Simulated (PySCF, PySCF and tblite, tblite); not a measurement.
# C3H9NSeSi: a path driven as rotation about a bond, and NMR exchange

How fast is rotation about a bond in C3H9NSeSi (`CN(C)C([SiH3])=[Se]`), and when do the exchanging lines merge?

Computed with tblite 0.8.0 (tight binding) and PySCF 2.14.0 (DFT, with response routines of our own); each step states its level. Atoms count from 0 throughout.

### Step 1. The molecule as given

15 atoms, charge 0, multiplicity 1; geometry from: force field or distance geometry start.

Bonds of the start (Å): C0–H6 1.12, C0–H7 1.13, C0–H8 1.10, C0–N1 1.44, C2–H10 1.11, C2–H11 1.12, C2–H9 1.10, C3–Se5 1.88, C3–Si4 1.85, N1–C2 1.46, N1–C3 1.43, Si4–H12 1.46, Si4–H13 1.46, Si4–H14 1.48.

### Step 2. GFN2-xTB relaxation, start minimum

Job settings and geometry (Å):

```
{"job": {"xc": "GFN2-xTB", "basis": "xTB", "kind": "relax"}, "charge": 0, "multiplicity": 1}
C     -1.021900     1.383300    -0.452600
N     -0.609400     0.032600    -0.169000
C     -1.357500    -0.846300     0.729400
C      0.582000    -0.525700    -0.728600
Si     2.157000    -0.151800     0.169400
Se     0.473600    -1.595300    -2.274800
H     -0.613400     1.625800    -1.468700
H     -0.461300     2.028100     0.279900
H     -2.113800     1.538600    -0.399200
H     -2.181700    -1.374200     0.224100
H     -1.800100    -0.279900     1.574100
H     -0.700700    -1.620300     1.200300
H      3.213400    -0.944800    -0.449000
H      1.977100    -0.557400     1.558700
H      2.452200     1.295400     0.184100
```

The run is started by

```
$ OMP_NUM_THREADS=1 python ens_run.py task.json out
```

The driver reads the study from task.json and runs its stages one after another.

Output:

```text
step      E/eV     max force
  0    -510.97462    2.438
  1    -511.16811    1.167
  2    -511.24975    0.702
  3    -511.27621    0.673
  4    -511.30053    0.369
  5    -511.30944    0.285
  6    -511.31954    0.262
  7    -511.32875    0.371
  8    -511.33901    0.302
  9    -511.35011    0.318
 10    -511.36659    0.397
 11    -511.39219    0.486
 12    -511.42926    0.572
 13    -511.47367    0.711
 14    -511.53454    0.628
 15    -511.59144    0.665
 16    -511.63673    0.601
 17    -511.67172    0.518
 18    -511.69626    0.613
 19    -511.72511    0.385
 20    -511.76113    0.486
 21    -511.78693    0.523
 22    -511.82606    0.401
 23    -511.86664    0.765
 24    -511.91500    0.867
 25    -511.95658    0.725
 26    -511.97847    0.595
 27    -512.01564    0.438
 28    -512.04975    0.494
 29    -512.11601    0.608
 30    -512.15901    0.549
 31    -512.18231    0.352
 32    -512.20331    0.361
 33    -512.22437    0.421
 34    -512.24595    0.474
 35    -512.26658    0.343
 36    -512.28238    0.265
 37    -512.29435    0.257
 38    -512.30517    0.358
 39    -512.31551    0.327
 40    -512.32651    0.217
 41    -512.33191    0.201
 42    -512.33716    0.186
 43    -512.34097    0.147
 44    -512.34447    0.121
 45    -512.34711    0.136
 46    -512.34933    0.132
 47    -512.35169    0.137
 48    -512.35473    0.153
 49    -512.35808    0.150
 50    -512.36090    0.132
 51    -512.36272    0.109
 52    -512.36417    0.090
 53    -512.36586    0.089
 54    -512.36791    0.116
 55    -512.36938    0.102
 56    -512.37009    0.070
 57    -512.37051    0.049
 58    -512.37097    0.048
 59    -512.37151    0.069
 60    -512.37201    0.078
 61    -512.37241    0.065
 62    -512.37280    0.052
 63    -512.37321    0.063
 64    -512.37358    0.047
 65    -512.37381    0.041
 66    -512.37396    0.028
 67    -512.37411    0.036
 68    -512.37426    0.036
 69    -512.37437    0.021
 70    -512.37443    0.019
 71    -512.37448    0.016
 72    -512.37453    0.018
 73    -512.37461    0.020
 74    -512.37469    0.021
 75    -512.37476    0.021
 76    -512.37482    0.025
 77    -512.37490    0.029
 78    -512.37503    0.034
 79    -512.37527    0.047
 80    -512.37567    0.060
 81    -512.37631    0.067
 82    -512.37722    0.081
 83    -512.37840    0.078
 84    -512.37978    0.115
 85    -512.38156    0.153
 86    -512.38390    0.158
 87    -512.37907    0.386
 88    -512.38627    0.172
 89    -512.38953    0.088
 90    -512.39073    0.082
 91    -512.39232    0.152
 92    -512.39342    0.088
 93    -512.39474    0.081
 94    -512.39631    0.097
 95    -512.39684    0.085
 96    -512.39774    0.078
 97    -512.39829    0.062
 98    -512.39894    0.057
 99    -512.39948    0.069
100    -512.40019    0.087
101    -512.40115    0.084
102    -512.40219    0.081
103    -512.40177    0.148
104    -512.40311    0.072
105    -512.40349    0.072
106    -512.40568    0.101
107    -512.40671    0.102
108    -512.40841    0.088
109    -512.40915    0.073
110    -512.40971    0.116
111    -512.41103    0.080
112    -512.41246    0.103
113    -512.41391    0.122
114    -512.41500    0.114
115    -512.41601    0.118
116    -512.41722    0.097
117    -512.41795    0.080
118    -512.41892    0.068
119    -512.41970    0.074
120    -512.42020    0.078
121    -512.42048    0.072
122    -512.42089    0.078
123    -512.42130    0.047
124    -512.42201    0.052
125    -512.42229    0.057
126    -512.42269    0.046
127    -512.42303    0.046
128    -512.42338    0.057
129    -512.42364    0.078
130    -512.42394    0.040
131    -512.42417    0.026
132    -512.42432    0.025
133    -512.42448    0.024
134    -512.42456    0.022
135    -512.42462    0.022
136    -512.42470    0.028
137    -512.42486    0.034
138    -512.42514    0.039
139    -512.42540    0.043
140    -512.42561    0.036
141    -512.42574    0.029
142    -512.42584    0.026
143    -512.42593    0.024
144    -512.42599    0.015
145    -512.42603    0.019
146    -512.42605    0.011
147    -512.42608    0.014
148    -512.42613    0.016
149    -512.42618    0.016
150    -512.42623    0.021
151    -512.42629    0.024
152    -512.42637    0.023
153    -512.42647    0.027
154    -512.42659    0.028
155    -512.42675    0.039
156    -512.42694    0.044
157    -512.42716    0.046
158    -512.42735    0.049
159    -512.42762    0.045
160    -512.42792    0.039
161    -512.42811    0.037
162    -512.42825    0.022
163    -512.42830    0.017
164    -512.42833    0.015
165    -512.42836    0.011
166    -512.42841    0.010
167    -512.42845    0.012
168    -512.42849    0.009
169    -512.42851    0.010
170    -512.42853    0.012
171    -512.42855    0.013
172    -512.42859    0.016
173    -512.42863    0.021
174    -512.42868    0.021
175    -512.42875    0.021
176    -512.42882    0.024
177    -512.42889    0.022
178    -512.42896    0.025
179    -512.42904    0.023
180    -512.42911    0.018
181    -512.42916    0.016
182    -512.42920    0.016
183    -512.42924    0.014
184    -512.42927    0.015
185    -512.42931    0.017
186    -512.42935    0.016
187    -512.42938    0.015
188    -512.42944    0.015
189    -512.42949    0.019
190    -512.42955    0.016
191    -512.42959    0.020
192    -512.42963    0.016
193    -512.42967    0.016
194    -512.42973    0.017
195    -512.42976    0.016
196    -512.42980    0.013
197    -512.42985    0.016
198    -512.42991    0.015
199    -512.42996    0.020
200    -512.43001    0.018
201    -512.43005    0.026
202    -512.43008    0.014
203    -512.43010    0.010
204    -512.43012    0.008
205    -512.43013    0.007
206    -512.43014    0.007
207    -512.43014    0.007
208    -512.43015    0.005
209    -512.43015    0.004
210    -512.43016    0.004
211    -512.43016    0.004
212    -512.43016    0.004
213    -512.43016    0.002
```

It took 1.4 s on 1 thread of Arm Neoverse V1, shared host.

Relaxing gained 1.456 eV and moved the atoms by 1.31 Å on average (rms).

### Step 3. Relaxed scan, rotation

Job settings and geometry (Å):

```
{"job": {"xc": "GFN2-xTB", "basis": "xTB", "coordinate": [["t", [4, 3, 1, 0], 0.25], ["t", [4, 3, 1, 2], 0.25], ["t", [5, 3, 1, 0], 0.25], ["t", [5, 3, 1, 2], 0.25]], "kind": "drive"}, "charge": 0, "multiplicity": 1}
C     -0.702585     1.298354     0.025770
N     -0.556616    -0.135043     0.005790
C     -1.793589    -0.884842     0.017584
C      0.612117    -0.758333    -0.020797
Si     2.287994     0.154533    -0.037781
Se     0.698832    -2.569048    -0.042982
H     -1.270164     1.626259    -0.849347
H      0.267486     1.786646     0.016789
H     -1.242773     1.604585     0.925767
H     -2.639085    -0.202751     0.034955
H     -1.828368    -1.536481     0.893569
H     -1.853313    -1.522621    -0.867168
H      3.342566    -0.841534    -0.068834
H      2.356715     0.978359     1.174795
H      2.316369     1.009907    -1.230022
```

Output:

```text
point  coordinate     E/eV
  0     14.300     -512.39175
  1     28.700     -512.30058
  2     43.000     -512.11909
  3     57.700     -511.87385
  4     73.500     -511.64095
  5     90.000     -511.54987
  6    106.500     -511.65242
  7    122.200     -511.88188
  8    136.900     -512.11858
  9    151.200     -512.29420
 10    165.500     -512.39159
 11    179.800     -512.42194
```

Run time: 3.7 s. Hardware: 1 thread of Arm Neoverse V1, shared host.

The highest point is number 5, 19.4 kcal/mol above the first.

### Step 4. Nudged elastic band, leg 1

The job, as its differences from that of step 3:

```diff
@@ -1,2 +1,2 @@
-{"job": {"xc": "GFN2-xTB", "basis": "xTB", "coordinate": [["t", [4, 3, 1, 0], 0.25], ["t", [4, 3, 1, 2], 0.25], ["t", [5, 3, 1, 0], 0.25], ["t", [5, 3, 1, 2], 0.25]], "kind": "drive"}, "charge": 0, "multiplicity": 1}
+{"job": {"xc": "GFN2-xTB", "basis": "xTB", "kind": "neb"}, "charge": 0, "multiplicity": 1}
 C     -0.702585     1.298354     0.025770
```

Output:

```text
image   E - E0 / eV
  0       0.0000
  1       0.1169
  2       0.5860
  3       0.8804
  4       0.3506
  5       0.0271
  6       0.0000
```

Wall time 2.5 s (1 thread of Arm Neoverse V1, shared host).

The highest point is number 3, 20.3 kcal/mol above the first.

### Step 5. Saddle search, leg 1

Job settings and geometry (Å):

```
{"job": {"xc": "GFN2-xTB", "basis": "xTB", "kind": "saddle"}, "charge": 0, "multiplicity": 1}
C     -1.053664     1.251435    -0.588656
N     -0.438881     0.196607     0.194199
C     -1.408719    -0.772570     0.667366
C      0.636012    -0.431421    -0.475486
Si     2.303439    -0.185204     0.407348
Se     0.470601    -1.270889    -2.039484
H     -1.566342     0.873398    -1.484528
H     -0.278829     1.953935    -0.894521
H     -1.774136     1.771564     0.041194
H     -2.123808    -0.268995     1.316585
H     -0.889719    -1.542791     1.237132
H     -1.948259    -1.251375    -0.163604
H      2.988091    -1.469300     0.533393
H      1.998249     0.433055     1.692901
H      3.085965     0.712552    -0.443838
```

Output:

```text
step      E/eV     max force
  0    -511.54974   0.0353
  1    -511.55192   0.0583
  2    -511.55252   0.1282
  3    -511.55279   0.0189
  4    -511.55369   0.0365
  5    -511.55473   0.0452
  6    -511.55602   0.0255
  7    -511.55762   0.0685
  8    -511.55677   0.0122
  9    -511.55781   0.0232
 10    -511.55892   0.0277
 11    -511.56012   0.0177
 12    -511.56174   0.0428
 13    -511.56081   0.0106
 14    -511.56176   0.0167
 15    -511.56274   0.0193
 16    -511.56373   0.0132
 17    -511.56508   0.0274
 18    -511.56643   0.0330
 19    -511.56776   0.0333
 20    -511.56904   0.0332
 21    -511.57069   0.0327
 22    -511.57210   0.0938
 23    -511.57158   0.0152
 24    -511.57256   0.0305
 25    -511.57337   0.0366
 26    -511.57406   0.0215
 27    -511.57438   0.0479
 28    -511.57433   0.0079
 29    -511.57453   0.0185
 30    -511.57459   0.0085
 31    -511.57461   0.0010
lowest wavenumbers (cm-1): -122.6 84.9 118.8 163.4 178.1 217.2
```

It took 9 s on 1 thread of Arm Neoverse V1, shared host.

Point group Cs; 1 imaginary mode, 123i cm⁻¹, carried by C2, C0, Si4. Steps downhill from it reached both ends.

### Step 6. Saddle search, other pyramid

Job settings and geometry (Å):

```
{"job": {"xc": "GFN2-xTB", "basis": "xTB", "kind": "saddle"}, "charge": 0, "multiplicity": 1}
C     -0.624540    -0.179186     1.529922
N     -0.404067     0.223427     0.153945
C     -0.183477     1.651631     0.029072
C      0.622792    -0.530632    -0.464157
Si     2.273448    -0.207657     0.414481
Se     0.360799    -1.608822    -1.856252
H      0.241749     0.037132     2.172040
H     -0.820651    -1.250721     1.554667
H     -1.494887     0.350525     1.914792
H     -1.055087     2.176112     0.418221
H     -0.062339     1.896882    -1.025651
H      0.711041     1.985135     0.575129
H      3.329347    -0.987010    -0.223607
H      2.069282    -0.598190     1.808546
H      2.511355     1.230828     0.305780
```

Output:

```text
step      E/eV     max force
  0    -511.18304   1.0305
  1    -511.36397   0.5100
  2    -511.45454   0.2448
  3    -511.50332   0.1168
  4    -511.51257   0.0730
  5    -511.50706   0.3377
  6    -511.51440   0.0206
  7    -511.51455   0.0263
  8    -511.51474   0.0399
  9    -511.51512   0.0416
 10    -511.51564   0.0428
 11    -511.51636   0.0237
 12    -511.51709   0.0667
 13    -511.51679   0.0095
 14    -511.51735   0.0214
 15    -511.51796   0.0266
 16    -511.51865   0.0156
 17    -511.51950   0.0426
 18    -511.51905   0.0070
 19    -511.51957   0.0139
 20    -511.52011   0.0174
 21    -511.52068   0.0110
 22    -511.52140   0.0272
 23    -511.52099   0.0060
 24    -511.52141   0.0093
 25    -511.52184   0.0116
 26    -511.52226   0.0078
 27    -511.52282   0.0171
 28    -511.52336   0.0210
 29    -511.52389   0.0218
 30    -511.52440   0.0222
 31    -511.52491   0.0121
 32    -511.52546   0.0344
 33    -511.52517   0.0058
 34    -511.52551   0.0114
 35    -511.52582   0.0132
 36    -511.52613   0.0084
 37    -511.52648   0.0215
 38    -511.52680   0.0258
 39    -511.52708   0.0258
 40    -511.52731   0.0259
 41    -511.52754   0.0246
 42    -511.52762   0.0109
 43    -511.52767   0.0116
 44    -511.52769   0.0051
 45    -511.52770   0.0030
lowest wavenumbers (cm-1): -105.6 50.7 160.0 172.0 180.7 204.6
```

It took 9.6 s on 1 thread of Arm Neoverse V1, shared host.

Point group Cs; 1 imaginary mode, 106i cm⁻¹, carried by C0, C2, Si4. Steps downhill from it reached both ends.

(Part 1 of 2 ends here.)
